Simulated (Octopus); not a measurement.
# AlNH2ClF (SMILES [NH2][Al]([F])[Cl]), step by step, part 4 of 4

Octopus 16.4.

## Step 5: Energy and gradient at PBEsol (scalar, in the pseudopotentials, pseudodojo_pbesol potentials, box margin 4 angstrom, extra states 0, grid spacing 0.117 angstrom, mix field default) (run 10)

Command:

```console
OMP_NUM_THREADS=1 octopus > gs.log
```

Output:

```text
Version                : 16.4
************************** Calculation Mode **************************
Input: [CalculationMode = gs]
Input: [SpinComponents = unpolarized]
******************************* Space ********************************
Octopus will run in 3 dimension(s).
Octopus will treat the system as periodic in 0 dimension(s).
Input: [AllElectronType = no]
Input: [PseudopotentialSet = pseudodojo_pbesol]
Reading Coordinates from Coordinates block
****************************** Species *******************************
  Species 'N'
    type             : pseudopotential
    file format      : UPF2
    valence charge   : 5.0
    atomic number    :   7
    form on file     : kleinman-bylander
    lmax             : 1
    llocal           : -1
    projectors per l : 2
    total projectors : 4
    application form : kleinman-bylander
    orbitals         :  4
    bound orbitals   :  4
  Species 'Al'
    type             : pseudopotential
    file format      : UPF2
    valence charge   : 3.0
    atomic number    :  13
    form on file     : kleinman-bylander
    lmax             : 2
    llocal           : -1
    projectors per l : 2
    total projectors : 6
    application form : kleinman-bylander
    orbitals         :  4
    bound orbitals   :  4
  Species 'F'
    type             : pseudopotential
    file format      : UPF2
    valence charge   : 7.0
    atomic number    :   9
    form on file     : kleinman-bylander
    lmax             : 2
    llocal           : -1
    projectors per l : 2
    total projectors : 6
    application form : kleinman-bylander
    orbitals         :  4
    bound orbitals   :  4
  Species 'Cl'
    type             : pseudopotential
    file format      : UPF2
    valence charge   : 7.0
    atomic number    :  17
    form on file     : kleinman-bylander
    lmax             : 2
    llocal           : -1
    projectors per l : 2
    total projectors : 6
    application form : kleinman-bylander
    orbitals         :  4
    bound orbitals   :  4
  Species 'H'
    type             : pseudopotential
    file format      : UPF2
    valence charge   : 1.0
    atomic number    :   1
    form on file     : kleinman-bylander
    lmax             : 1
    llocal           : -1
    projectors per l : 2
    total projectors : 4
    application form : kleinman-bylander
    orbitals         :  1
    bound orbitals   :  1
***************************** Symmetries *****************************
Symmetry elements :
Symmetry group    : C1
Input: [CurvMethod = curv_affine]
Input: [DerivativesStencil = stencil_star]
Input: [SmearingFunction = semiconducting]
Input: [SymmetrizeDensity = no]
******************************* States *******************************
Total electronic charge  =       24.000
Number of states         =       12
States block-size        =        4
************************** Parallelization ***************************
Info: Octopus will run in *serial*
******************************** Grid ********************************
Simulation Box:
  Type = minimum
  Radius  [A] =   4.000
Main mesh:
  Spacing [A] = ( 0.117, 0.117, 0.117)    volume/point [A^3] =      0.00160
  # inner mesh =     378671
  # total mesh =     476913
  Grid Cutoff [eV] =  2746.951029    Grid Cutoff [Ry] =   201.897194
Input: [StatesPack = yes]
Input: [StatesOrthogonalization = cholesky_serial]
Info: the XCFunctional has been selected to match the pseudopotentials
      used in the calculation.
**************************** Theory Level ****************************
Input: [TheoryLevel = kohn_sham]
Exchange-correlation:
  Exchange
    Perdew, Burke & Ernzerhof SOL (GGA)
  Correlation
    Perdew, Burke & Ernzerhof SOL (GGA)
****************************** Hartree *******************************
Input: [DressedOrbitals = no]
The chosen Poisson solver is 'interpolating scaling functions'
Input: [FilterPotentials = filter_TS]
Info: Pseudopotential for N
  Radii for localized parts:
    local part     =  1.2 A
    non-local part =  1.1 A
    orbitals       =  4.2 A
Info: Pseudopotential for Al
  Radii for localized parts:
    local part     =  1.4 A
    non-local part =  1.4 A
    orbitals       =  6.8 A
Info: Pseudopotential for F
  Radii for localized parts:
    local part     =  1.2 A
    non-local part =  1.2 A
    orbitals       =  3.5 A
Info: Pseudopotential for Cl
  Radii for localized parts:
    local part     =  1.2 A
    non-local part =  1.4 A
    orbitals       =  4.2 A
Info: Pseudopotential for H
  Radii for localized parts:
    local part     =  1.0 A
    non-local part =  0.8 A
    orbitals       =  4.6 A
Input: [RelativisticCorrection = non_relativistic]
Input: [DFTULevel = dft_u_none]
Input: [MagneticConstrain = 0]
****************** Approximate memory requirements *******************
Mesh
  global  :       3.6 MiB
  local   :      14.6 MiB
  total   :      18.2 MiB
States
  real    :      43.7 MiB (par_kpoints + par_states + par_domains)
  complex :      87.3 MiB (par_kpoints + par_states + par_domains)
Info: Generating external potential
      done.
Input: [InteractionTiming = timing_exact]
Info: Octopus initialization completed.
Info: Starting calculation mode.
Info: Allocating ground state wave-functions
      Block       1 contains       4 states:       1 -       4
      Block       2 contains       4 states:       5 -       8
      Block       3 contains       4 states:       9 -      12
Info: Ground-state allocation done.
Info: Could not find 'restart/gs' directory for restart.
Info: No restart information will be read.
** Warning:
**   Unable to read wavefunctions.
**   Starting from scratch!
**************************** Eigensolver *****************************
Input: [Eigensolver = cg]
Input: [Preconditioner = pre_filter]
Input: [PreconditionerFilterFactor = 0.5000]
Input: [SubspaceDiagonalization = standard]
Input: [MixField = potential] (what to mix during SCF cycles)
Input: [MixingScheme = broyden]
Info: Mixing uses    4 steps and restarts after   20 steps.
Input: [LCAOStart = lcao_states]
Input: [LCAOScaleFactor = 1.000]
Input: [LCAOMaximumOrbitalRadius = 10.58 A]
Info: Double-precision storage for     6 extra orbitals will be allocated.
Info: Unnormalized total charge =     23.994137
Info: Renormalized total charge =     24.000000
Info: Setting up Hamiltonian.
Info: Performing initial LCAO calculation with     18 orbitals.
Info: Getting Hamiltonian matrix elements.
Eigenvalues [eV]
 #st  Spin   Eigenvalue      Occupation
   1   --   -32.565982       2.000000
   2   --   -25.505076       2.000000
   3   --   -21.997032       2.000000
   4   --   -16.032716       2.000000
   5   --   -15.117146       2.000000
   6   --   -14.296428       2.000000
   7   --   -13.354515       2.000000
   8   --   -13.328835       2.000000
   9   --   -11.341327       2.000000
  10   --   -10.858338       2.000000
  11   --    -9.481280       2.000000
  12   --    -9.457940       2.000000
Info: Ground-state restart information will be written to 'restart/gs'.
Info: SCF using real wavefunctions.
Info: Starting SCF iteration.
*********************** SCF CYCLE ITER #    1 ************************
 etot  = -1.65622877E+03 abs_ev   =  6.94E+00 rel_ev   =  1.76E-02
 ediff =        6.09E+01 abs_dens =  4.32E+00 rel_dens =  1.80E-01
Converged eigenvectors: 0
#  State  Eigenvalue [eV]  Occupation    Error
      1      -32.639268    2.000000   ( 3.5E-02)
      2      -26.166108    2.000000   ( 1.2E-01)
      3      -22.087542    2.000000   ( 3.2E-02)
      4      -16.884959    2.000000   ( 1.2E-01)
      5      -15.619321    2.000000   ( 9.8E-02)
      6      -14.572110    2.000000   ( 5.2E-02)
      7      -13.486006    2.000000   ( 3.4E-02)
      8      -13.472530    2.000000   ( 4.0E-02)
      9      -11.510313    2.000000   ( 4.6E-02)
     10      -11.159219    2.000000   ( 5.9E-02)
     11       -9.618380    2.000000   ( 3.6E-02)
     12       -9.590131    2.000000   ( 3.4E-02)
                                                                     ^
*********************** SCF CYCLE ITER #    2 ************************
 etot  = -1.56054522E+03 abs_ev   =  4.91E+01 rel_ev   =  1.42E-01
 ediff =        3.52E+00 abs_dens =  1.51E+00 rel_dens =  6.28E-02
Converged eigenvectors: 0
#  State  Eigenvalue [eV]  Occupation    Error
      1      -30.076613    2.000000   ( 1.5E-02)
      2      -22.809935    2.000000   ( 2.7E-02)
      3      -21.387469    2.000000   ( 7.0E-03)
      4      -13.993723    2.000000   ( 3.0E-02)
      5      -13.093460    2.000000   ( 6.3E-02)
      6      -11.962841    2.000000   ( 2.9E-02)
      7      -11.191304    2.000000   ( 2.4E-02)
      8      -11.169010    2.000000   ( 2.5E-02)
      9      -10.379021    2.000000   ( 1.4E-02)
     10       -9.089561    2.000000   ( 1.3E-02)
     11       -8.935334    2.000000   ( 7.0E-03)
     12       -8.177542    2.000000   ( 3.6E-02)
                                                                     ^
[eigenvalue tables of the cycles between left out]
*********************** SCF CYCLE ITER #    3 ************************
 etot  = -1.48384616E+03 abs_ev   =  3.39E+01 rel_ev   =  1.09E-01
 ediff =        2.82E+00 abs_dens =  1.12E+00 rel_dens =  4.68E-02
*********************** SCF CYCLE ITER #    4 ************************
 etot  = -1.50017041E+03 abs_ev   =  6.36E+00 rel_ev   =  2.01E-02
 ediff =        6.00E-01 abs_dens =  3.03E-01 rel_dens =  1.26E-02
*********************** SCF CYCLE ITER #    5 ************************
 etot  = -1.49575579E+03 abs_ev   =  5.21E+00 rel_ev   =  1.67E-02
 ediff =        1.62E-01 abs_dens =  1.16E-01 rel_dens =  4.84E-03
*********************** SCF CYCLE ITER #    6 ************************
 etot  = -1.49300060E+03 abs_ev   =  8.38E-01 rel_ev   =  2.70E-03
 ediff =        1.01E-01 abs_dens =  6.13E-02 rel_dens =  2.55E-03
*********************** SCF CYCLE ITER #    7 ************************
 etot  = -1.49346961E+03 abs_ev   =  3.78E-01 rel_ev   =  1.22E-03
 ediff =        1.72E-02 abs_dens =  3.60E-02 rel_dens =  1.50E-03
*********************** SCF CYCLE ITER #    8 ************************
 etot  = -1.49309776E+03 abs_ev   =  3.46E-01 rel_ev   =  1.11E-03
 ediff =        1.37E-02 abs_dens =  1.99E-02 rel_dens =  8.28E-04
*********************** SCF CYCLE ITER #    9 ************************
 etot  = -1.49376657E+03 abs_ev   =  3.52E-01 rel_ev   =  1.13E-03
 ediff =        2.46E-02 abs_dens =  7.97E-03 rel_dens =  3.32E-04
*********************** SCF CYCLE ITER #   10 ************************
 etot  = -1.49369723E+03 abs_ev   =  1.31E-02 rel_ev   =  4.21E-05
 ediff =        2.55E-03 abs_dens =  4.66E-03 rel_dens =  1.94E-04
*********************** SCF CYCLE ITER #   11 ************************
 etot  = -1.49362788E+03 abs_ev   =  2.34E-02 rel_ev   =  7.53E-05
 ediff =        2.55E-03 abs_dens =  1.45E-03 rel_dens =  6.05E-05
*********************** SCF CYCLE ITER #   12 ************************
 etot  = -1.49366370E+03 abs_ev   =  2.02E-02 rel_ev   =  6.47E-05
 ediff =        1.32E-03 abs_dens =  5.86E-04 rel_dens =  2.44E-05
*********************** SCF CYCLE ITER #   13 ************************
 etot  = -1.49367265E+03 abs_ev   =  3.54E-03 rel_ev   =  1.14E-05
 ediff =        3.29E-04 abs_dens =  2.90E-04 rel_dens =  1.21E-05
*********************** SCF CYCLE ITER #   14 ************************
 etot  = -1.49366909E+03 abs_ev   =  1.96E-03 rel_ev   =  6.29E-06
 ediff =        1.31E-04 abs_dens =  7.71E-05 rel_dens =  3.21E-06
*********************** SCF CYCLE ITER #   15 ************************
 etot  = -1.49366628E+03 abs_ev   =  1.55E-03 rel_ev   =  4.98E-06
 ediff =        1.03E-04 abs_dens =  7.67E-05 rel_dens =  3.20E-06
*********************** SCF CYCLE ITER #   16 ************************
 etot  = -1.49366893E+03 abs_ev   =  1.40E-03 rel_ev   =  4.49E-06
 ediff =        9.71E-05 abs_dens =  4.93E-05 rel_dens =  2.06E-06
*********************** SCF CYCLE ITER #   17 ************************
 etot  = -1.49366899E+03 abs_ev   =  1.04E-05 rel_ev   =  3.35E-08
 ediff =        2.33E-06 abs_dens =  7.54E-06 rel_dens =  3.14E-07
Converged eigenvectors: 0
#  State  Eigenvalue [eV]  Occupation    Error
      1      -28.504784    2.000000   ( 5.0E-07)
      2      -20.950453    2.000000   ( 1.4E-06)
      3      -20.344666    2.000000   ( 1.6E-06)
      4      -12.242841    2.000000   ( 1.3E-06)
      5      -11.610066    2.000000   ( 6.4E-07)
      6      -10.312224    2.000000   ( 5.4E-07)
      7       -9.873518    2.000000   ( 3.6E-07)
      8       -9.766128    2.000000   ( 1.2E-07)
      9       -9.173570    2.000000   ( 1.1E-06)
     10       -8.211223    2.000000   ( 2.9E-07)
     11       -8.012346    2.000000   ( 1.5E-06)
     12       -6.649433    2.000000   ( 1.9E-07)
                                                                     ^
*********************** SCF CYCLE ITER #   18 ************************
 etot  = -1.49366875E+03 abs_ev   =  1.20E-04 rel_ev   =  3.85E-07
 ediff =        8.93E-06 abs_dens =  4.19E-06 rel_dens =  1.75E-07
Converged eigenvectors: 0
#  State  Eigenvalue [eV]  Occupation    Error
      1      -28.504781    2.000000   ( 4.3E-07)
      2      -20.950437    2.000000   ( 8.6E-07)
      3      -20.344668    2.000000   ( 7.6E-07)
      4      -12.242826    2.000000   ( 8.8E-07)
      5      -11.610059    2.000000   ( 4.6E-07)
      6      -10.312216    2.000000   ( 5.0E-07)
      7       -9.873517    2.000000   ( 1.9E-07)
      8       -9.766125    2.000000   ( 1.1E-07)
      9       -9.173568    2.000000   ( 7.9E-07)
     10       -8.211226    2.000000   ( 1.9E-07)
     11       -8.012349    2.000000   ( 9.1E-07)
     12       -6.649419    2.000000   ( 1.6E-07)
                                                                     ^
Info: SCF converged in   18 iterations
** Warning:
**   Some of the states are not fully converged!
Info: Number of matrix-vector products:       3947
Octopus emitted 2 warnings.
```

Run time: 61 s. Hardware: 1 thread of Intel Xeon 6975P-C (Granite Rapids), shared host; peak memory 0.34 GiB.

## Step 6: All runs side by side

```csv
run,level,grid spacing,box margin,energy (Eh),dipole moment (D),HOMO energy (eV),wall time
1,"PBE (scalar, in the pseudopotentials, pseudodojo_lda potentials, box margin 3.5 angstrom, extra states 0, grid spacing 0.17 angstrom, mix field default)",0.17,3.5,-55.282103,2.39,-6.64,12 s
2,"PBE (scalar, in the pseudopotentials, pseudodojo_lda potentials, box margin 4 angstrom, extra states 0, grid spacing 0.170025 angstrom, mix field default)",0.170025,4,-55.284031,2.41,-6.68,14 s
3,"PBE (scalar, in the pseudopotentials, pseudodojo_lda potentials, box margin 4.99998 angstrom, extra states 0, grid spacing 0.170025 angstrom, mix field default)",0.170025,4.99998,-55.284521,2.42,-6.70,26 s
4,"PBE (scalar, in the pseudopotentials, pseudodojo_lda potentials, box margin 6.00002 angstrom, extra states 0, grid spacing 0.170025 angstrom, mix field default)",0.170025,6.00002,-55.284545,2.42,-6.70,40 s
5,"PBE (scalar, in the pseudopotentials, pseudodojo_lda potentials, box margin 7 angstrom, extra states 0, grid spacing 0.17 angstrom, mix field default)",0.17,7,-55.284498,2.42,-6.70,60 s
6,"PBEsol (scalar, in the pseudopotentials, pseudodojo_pbesol potentials, box margin 4 angstrom, extra states 0, grid spacing 0.195 angstrom, mix field default)",0.195,4,-54.964607,2.41,-6.66,9.6 s
7,"PBEsol (scalar, in the pseudopotentials, pseudodojo_pbesol potentials, box margin 4 angstrom, extra states 0, grid spacing 0.172 angstrom, mix field default)",0.172,4,-54.912526,2.40,-6.65,15 s
8,"PBEsol (scalar, in the pseudopotentials, pseudodojo_pbesol potentials, box margin 4 angstrom, extra states 0, grid spacing 0.150022 angstrom, mix field default)",0.150022,4,-54.898870,2.40,-6.65,25 s
9,"PBEsol (scalar, in the pseudopotentials, pseudodojo_pbesol potentials, box margin 4 angstrom, extra states 0, grid spacing 0.132 angstrom, mix field default)",0.132,4,-54.892931,2.40,-6.65,39 s
10,"PBEsol (scalar, in the pseudopotentials, pseudodojo_pbesol potentials, box margin 4 angstrom, extra states 0, grid spacing 0.117 angstrom, mix field default)",0.117,4,-54.891315,2.40,-6.65,61 s
```

Convergence of the total energy of singlet AlNH2ClF with the box margin, against the last point:

```csv
box margin,from the last (mEh),wall time
3.5 Å,+2.395,12 s
4 Å,+0.467,14 s
4.99998 Å,-0.023,26 s
6.00002 Å,-0.047,40 s
7 Å,+0.000,60 s
```

Convergence of the dipole moment of singlet AlNH2ClF with the box margin, against the last point:

```csv
box margin,from the last (D),wall time
3.5 Å,-0.0319,12 s
4 Å,-0.0088,14 s
4.99998 Å,-0.0005,26 s
6.00002 Å,-0.0000,40 s
7 Å,+0.0000,60 s
```

## Step 7: What came out

This closing draws on all 4 parts.

```
                                quantity         value
            run 10, PBEsol: total energy  -54.89132 Eh
           run 10, PBEsol: dipole moment        2.40 D
             run 10, PBEsol: HOMO energy      -6.65 eV
run 10, PBEsol: largest force on an atom    0.385 eV/Å
```

In words: For the total energy of singlet AlNH2ClF to stay within 2 mEh of the last point, 4 Å is the first point of the series from which all later ones do (14 s against 60 s). For the total energy of singlet AlNH2ClF to stay within 0.5 mEh of the last point, 4 Å is the first point of the series from which all later ones do (14 s against 60 s). For the dipole moment of singlet AlNH2ClF to stay within 0.02 D of the last point, 4 Å is the first point of the series from which all later ones do (14 s against 60 s). For the dipole moment of singlet AlNH2ClF to stay within 0.005 D of the last point, 4.99998 Å is the first point of the series from which all later ones do (26 s against 60 s). Totals of different functionals can't be ranked against each other. All runs together took 5 min, the longest 61 s.
